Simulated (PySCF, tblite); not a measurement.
# C₅H₁₄AlNSi₂: geometry, infrared bands and NMR shifts, part 2 of 2

tblite 0.8.0 and PySCF 2.14.0. Atoms count from 0.

## 4. Shielding tensors: PBE0/pcSseg-1

What the job is given:

```
{"job": {"kind": "nmr", "xc": "PBE0", "basis": "pcSseg-1"}, "charge": 0, "multiplicity": 1}
C     -2.659254    -1.774608    -0.727372
C     -1.606604    -1.102814     0.140001
Si    -2.009785     0.607819     0.916651
N     -0.475527     1.181806     0.255074
Al     0.752382     2.477716     0.493317
Si    -0.142369    -0.238909    -0.745749
C      1.646628    -0.761244    -0.495973
C      2.644902     0.356409    -0.504680
C      2.344042    -0.355163     0.766583
H     -3.511182    -2.090541    -0.126873
H     -2.250987    -2.653170    -1.225412
H     -3.020095    -1.091161    -1.491907
H     -1.273223    -1.819390     0.892634
H     -2.067529     0.701153     2.374945
H     -3.141346     1.282973     0.280874
H      1.501554     2.657114     1.835864
H      0.942573     3.562432    -0.599635
H     -0.359687     0.004831    -2.180962
H      1.971867    -1.689271    -0.948242
H      2.244761     1.370360    -0.615138
H      3.606529     0.221801    -0.977725
H      1.758865     0.182631     1.506664
H      3.098731    -1.003790     1.187138
```

Level: GIAO PBE0/pcSseg-1 NMR shielding, non-relativistic, gas phase.

Standard output:

```text
coarse grid: 20048 points
cycle   1  E = -1074.2599971611  dE =  1.021e+00  |g| = 6.920e-01  |ddm| = 4.403e+00
cycle   2  E = -1074.1049038890  dE =  1.551e-01  |g| = 1.053e+00  |ddm| = 1.739e+00
cycle   3  E = -1074.3699748186  dE = -2.651e-01  |g| = 1.425e-01  |ddm| = 1.258e+00
cycle   4  E = -1074.3742011407  dE = -4.226e-03  |g| = 5.183e-02  |ddm| = 1.811e-01
cycle   5  E = -1074.3748486534  dE = -6.475e-04  |g| = 1.114e-02  |ddm| = 5.709e-02
cycle   6  E = -1074.3748755053  dE = -2.685e-05  |g| = 3.872e-03  |ddm| = 1.630e-02
cycle   7  E = -1074.3748792786  dE = -3.773e-06  |g| = 6.368e-04  |ddm| = 4.208e-03
final grid: 177984 points
cycle   8  E = -1074.4246142558  dE = -4.130e-05  |g| = 9.871e-03  |ddm| = 3.831e-02
cycle   9  E = -1074.4245959538  dE =  1.830e-05  |g| = 1.322e-02  |ddm| = 2.102e-02
cycle  10  E = -1074.4246381955  dE = -4.224e-05  |g| = 1.421e-03  |ddm| = 1.259e-02
cycle  11  E = -1074.4246386116  dE = -4.161e-07  |g| = 3.761e-04  |ddm| = 1.582e-03
cycle  12  E = -1074.4246386422  dE = -3.059e-08  |g| = 7.307e-05  |ddm| = 4.215e-04
cycle  13  E = -1074.4246386432  dE = -1.035e-09  |g| = 3.158e-05  |ddm| = 9.550e-05
cycle  14  E = -1074.4246386435  dE = -2.378e-10  |g| = 4.797e-06  |ddm| = 3.440e-05
converged SCF energy = -1074.4246386435

GIAO shielding tensors (ppm)
atom      isotropic    diamagn.    paramagn.     s11        s22        s33       span
  0 C      172.991     241.252     -68.261    164.836    167.892    186.244     21.408
  1 C      164.479     260.726     -96.247    127.605    176.769    189.061     61.456
  2 Si     367.860     881.870    -514.010    337.903    355.322    410.354     72.451
  3 N      218.756     332.189    -113.433    176.145    217.085    263.039     86.894
  4 Al     351.818     795.851    -444.033    314.308    358.836    382.311     68.003
  5 Si     328.426     882.795    -554.369    285.012    334.391    365.875     80.863
  6 C      187.766     257.193     -69.427    156.849    181.981    224.469     67.620
  7 C      180.147     260.480     -80.333    152.999    171.870    215.570     62.571
  8 C      182.503     254.952     -72.449    155.105    178.202    214.202     59.097
  9 H       30.358      26.789       3.568     25.215     27.830     38.028     12.813
 10 H       30.332      28.121       2.211     25.070     28.435     37.492     12.422
 11 H       30.155      28.449       1.706     25.788     29.027     35.651      9.863
 12 H       29.747      34.893      -5.145     25.647     30.874     32.721      7.074
 13 H       26.198      30.215      -4.016     22.642     23.961     31.992      9.350
 14 H       26.356      30.058      -3.702     23.187     24.220     31.660      8.473
 15 H       26.954      29.015      -2.061     23.449     25.442     31.971      8.522
 16 H       26.917      28.845      -1.928     23.865     24.184     32.703      8.838
 17 H       26.062      31.332      -5.271     22.759     24.707     30.718      7.959
 18 H       31.626      32.717      -1.091     24.786     27.441     42.651     17.865
 19 H       33.012      34.614      -1.602     25.617     32.653     40.767     15.150
 20 H       30.320      31.272      -0.952     24.005     25.668     41.288     17.283
 21 H       30.722      33.557      -2.835     24.027     29.551     38.589     14.562
 22 H       30.820      31.103      -0.283     24.819     25.833     41.809     16.989
```

Wall time 2.3 min (1 thread of Arm Neoverse N1, shared host); peak memory 1.1 GiB.

Shifts follow as δ = σ(reference) − σ, with reference shieldings (ppm) from runs at the same level and on the same kind of geometry: 1H TMS 31.72, 13C TMS 186.9, 29Si TMS 349.2, 15N NH3 267.7, 27Al AlH4- 490.0. The references are single molecules in the gas phase, so shifts against H2O, NH3, PH3, H3PO4 or CFCl3 are not on the usual liquid scales and can be off by tens of ppm. Shifts against hydride references such as AlH4− lie on their own scale. Atoms listed in one row are averaged.

```
       atoms                                                   environment  σ (ppm)  δ (ppm)
          C1                                         sp3 CH bonded to 2 Si    164.5     22.4
          C0                                                 methyl carbon    173.0     13.9
          C7                                    three-membered-ring carbon    180.1      6.8
          C8                                    three-membered-ring carbon    182.5      4.4
          C6                                    three-membered-ring carbon    187.8     -0.8
         H17  hydrogen on a silicon bonded to 2 C, N, in a 4-membered ring    26.06     5.66
         H13    hydrogen on a silicon bonded to C, N, in a 4-membered ring    26.20     5.52
         H14    hydrogen on a silicon bonded to C, N, in a 4-membered ring    26.36     5.36
    H15, H16                          hydrogen on an aluminium bonded to N    26.94     4.78
         H12                          hydrogen on an sp3 CH bonded to 2 Si    29.75     1.97
H9, H10, H11                                   hydrogen on a methyl carbon    30.28     1.44
         H20                      hydrogen on a three-membered-ring carbon    30.32     1.40
         H21                      hydrogen on a three-membered-ring carbon    30.72     0.99
         H22                      hydrogen on a three-membered-ring carbon    30.82     0.90
         H18                      hydrogen on a three-membered-ring carbon    31.63     0.09
         H19                      hydrogen on a three-membered-ring carbon    33.01    -1.30
         Si5             silicon bonded to 2 C, N, H, in a 4-membered ring    328.4     20.7
         Si2             silicon bonded to C, N, 2 H, in a 4-membered ring    367.9    -18.7
          N3             nitrogen bonded to Al, 2 Si, in a 4-membered ring    218.8     49.0
         Al4                                    aluminium bonded to N, 2 H    351.8    138.1
```

Charges from the same density, by scheme (e):

```
atoms  Mulliken    IAO  Hirshfeld  ESP fit
   C0     -0.19  -0.40      -0.12    -0.44
   C1     -0.86  -0.64      -0.19    -0.06
  Si2      0.80   0.88       0.37     0.59
   N3     -1.11  -1.06      -0.41    -0.74
  Al4      0.89   0.76       0.47     1.01
  Si5      1.05   1.01       0.38     0.31
   C6     -0.54  -0.43      -0.13    -0.19
   C7     -0.26  -0.25      -0.06    -0.21
   C8     -0.20  -0.27      -0.08    -0.35
```

Mayer bond orders: C0–C1 1.02, C1–Si2 0.89, Si2–N3 0.92, N3–Al4 0.82, N3–Si5 0.90, Si5–C6 0.82, C6–C7 0.95, C7–C8 0.96, Si5–C1 0.87, C8–C6 0.96.

Ring of atoms C1, Si2, N3, Si5: NICS(0) -3.7, NICS(1) -1.9, NICS(1)zz 2.9 ppm (means of both faces).

Ring of atoms C6, C7, C8: NICS(0) -45.8, NICS(1) -9.7, NICS(1)zz -26.6 ppm (means of both faces; NICS(1) differs between them: -10.8 and -8.5).

In rings of three or four atoms NICS is ruled by the nearby σ bonds, so it says little on aromaticity.

The fields below are evaluated on a grid from the run's orbitals.

Frontier orbitals at PBE0/pcSseg-1, with the share of their density that lies nearest to each atom:

```
orbital  energy (eV)                                    lies on
   HOMO        -6.95  N3 55 %; H16 9 %; H15, H17 about 6 % each
   LUMO        -0.78    Al4 33 %; H15, H16, H19 about 15 % each
```

ELF in a plane through or near 9 of the atoms.

Ten even steps from '0' (0.00) to '9' (1.00):
```
0000000000000000000000000000
0000000000000000000000000000
0000000000000000000000000000
0000000011100000048971000000
0000000232000210289996000000
0000001330521642399998100000
0000000322764877259993000000
0000000010118118215410000000
0000000011047665233100000000
0000000687003642454222210000
0000002566214071876646651000
0000047642769322866455641000
0000089945636834633776310000
0000089952667421104999500000
0000025201999500004999600000
0000000001999600001797100000
0000000000698200000000000000
0000000000000000000000000000
0000000000000000000000000000
0000000000000000000000000000
```
The map spans 13.3 Å across and 10.2 Å up, centred on the molecule. Atoms in the plane (x, y in Å): C0 (3.2, -0.8), N3 (0.0, 1.3), Al4 (-1.6, 2.0), Si5 (0.3, -0.4), C6 (-1.2, -1.4), C7 (-2.5, -0.9), H10 (3.2, -1.9), H14 (2.4, 2.4), H18 (-1.1, -2.5).

log10 of the density (e/Å³) in the same plane.

Ten even steps from '0' (-4.0) to '9' (1.7):
```
0000000000000000000000000000
0000000111111000111110000000
0000001223322111222221000000
0000012344443322344432100000
0000023455554444456553200000
0000123456875555567653210000
0000123457986776666653210000
0000023455667887666543210000
0000123455556776665543321000
0000134566555666666555432100
0001235677656697666776643200
0001245798777676666797643200
0001346777787665556776543100
0001245666677554445676532100
0000134444676543234555421000
0000012334565432123443310000
0000000112444320001222100000
0000000001222100000000000000
0000000000000000000000000000
0000000000000000000000000000
```
The map spans 13.3 Å across and 10.2 Å up, centred on the molecule. Atoms in the plane (x, y in Å): C0 (3.2, -0.8), N3 (0.0, 1.3), Al4 (-1.6, 2.0), Si5 (0.3, -0.4), C6 (-1.2, -1.4), C7 (-2.5, -0.9), H10 (3.2, -1.9), H14 (2.4, 2.4), H18 (-1.1, -2.5).

On the surface of density 0.002 e/bohr³ the electrostatic potential runs from -0.77 V near N3 to 1.52 V near Al4.

## 5. What came out

The summary covers parts 1 to 2.

| quantity | value |
| --- | --- |
| strongest single infrared mode (GFN2-xTB) | 2239 cm⁻¹, 574 km/mol |
| zero-point energy (GFN2-xTB) | 105.6 kcal/mol |
| 13C shifts against TMS (PBE0/pcSseg-1) | 22.4, 13.9, 6.8, 4.4, -0.8 ppm |
| 1H shifts against TMS (PBE0/pcSseg-1, means over atoms taken as alike) | 5.66, 5.52, 5.36, 4.78, 1.97, 1.44, 1.40, 0.99, 0.90, 0.09, -1.30 ppm |
| 29Si shifts against TMS (PBE0/pcSseg-1) | 20.7, -18.7 ppm |
| 15N shifts against NH3 (PBE0/pcSseg-1) | 49.0 ppm |
| 27Al shifts against AlH4- (PBE0/pcSseg-1) | 138.1 ppm |
| surface potential, least and greatest | -0.77 V and 1.52 V |

Relaxing lowered the energy by 1.761 eV in 273 steps; the close pair that moved most is Si2–Si5, from 2.391 to 2.640 Å. No mode is imaginary among the 63: a minimum at this level. The strongest single mode, at 2239 cm⁻¹, moves mainly H14 and H13. Unscaled tight-binding wavenumbers are off by several per cent, some by more. Its intensities can rank the bands wrongly. At PBE0/pcSseg-1: The widest tensor belongs to N3: span 87 ppm, with a paramagnetic part of -113 ppm. At PBE0/pcSseg-1, counted by nearest atom on the grid, the HOMO lies on N3 55 %; H16 9 %, the LUMO on Al4 33 %; H15, H16, H19 about 15 % each.
